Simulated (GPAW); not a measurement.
Wanted: an ASE script for a GPAW 26.7.0 run.

```yaml
Task: relaxation of cell and atoms
Functional: LDA
Potentials_or_basis: the program's PAW data sets (release 1.2.1) made for this functional
Cutoff: 600 eV
Basis: pw
k_mesh: 7 × 7 × 6
Occupations: fermi-dirac, width 0.05 eV
Spin: no spin polarisation
Target_pressure: 2 GPa
Maxiter: 150
Optimizer: BFGS
Fmax: 0.02 eV/Å
Max_steps: 60
Target_pressure: 2 GPa
Convergence: density=1e-05 forces=0.0001
```

Crystal: SiSe.

```
Si Se
1.0
     3.59520    0.00000    0.00000
    -1.79760    3.11353    0.00000
     0.00000    0.00000    3.59873
Si Se
1 1
Direct
  0.66667 0.33333 0.50000
  0.00000 0.00000 0.00000
```

The cell was built by a generator and needn't be a form met in nature.

One way to write it, as run:

run.py

```python
from ase import Atoms
from ase.filters import FrechetCellFilter
from ase.io import write
from ase.optimize import BFGS
from ase.units import GPa
from gpaw import GPAW, PW

atoms = Atoms(['Si', 'Se'],
              cell=[[3.5951980377, 0.0, 0.0],
                    [-1.7975990189, 3.1135328323, 0.0],
                    [0.0, 0.0, 3.59873]],
              scaled_positions=[[0.66667, 0.33333, 0.5],
                                [0.0000033333, -0.0000033333, 0.0]],
              pbc=True)

calc = GPAW(mode=PW(600),
            xc='LDA',
            kpts={'size': (7, 7, 6), 'gamma': True},
            occupations={'name': 'fermi-dirac', 'width': 0.05},
            nbands=13,
            convergence={'density': 1e-05, 'forces': 0.0001},
            maxiter=150,
            txt='gpaw.txt')
atoms.calc = calc
opt = BFGS(FrechetCellFilter(atoms, scalar_pressure=2 * GPa), trajectory='relax.traj', logfile='-')
done = opt.run(fmax=0.02, steps=60)
calc.write('gs.gpw')
write('result.traj', atoms)
print('Converged:', done)
print('Cell:', atoms.cell.cellpar().round(4))
print('Volume:', round(atoms.get_volume(), 4))
print(atoms.get_scaled_positions().round(5))
```

Potentials or basis: the program's PAW data sets (release 1.2.1) made for this functional, pw.

Run with:

```sh
$ OMP_NUM_THREADS=1 python run.py
```

Results of the run:

```yaml
Relaxed_volume: 18.22 Å³/atom
Relaxed_cell: a = 3.449 Å, b = 3.449 Å, c = 3.538 Å, α = 90.00°, β = 90.00°, γ = 120.00°
Space_group_after_relaxing_to_0.05_Å: P-6m2 (No. 187)
Energy_change_on_relaxing_the_enthalpy_is_what_falls: -17.3 meV/atom
Ionic_steps: 8
Pressure_after_relaxing: 2.0 GPa
Band_gap_on_the_k_mesh: none (metal or under the smearing width)
```

Caveat: the real-space grid changes only in steps as the cell moves.

Run time: 85 s on 1 thread of Arm Neoverse V2 (shared host), peak memory 0.29 GiB.
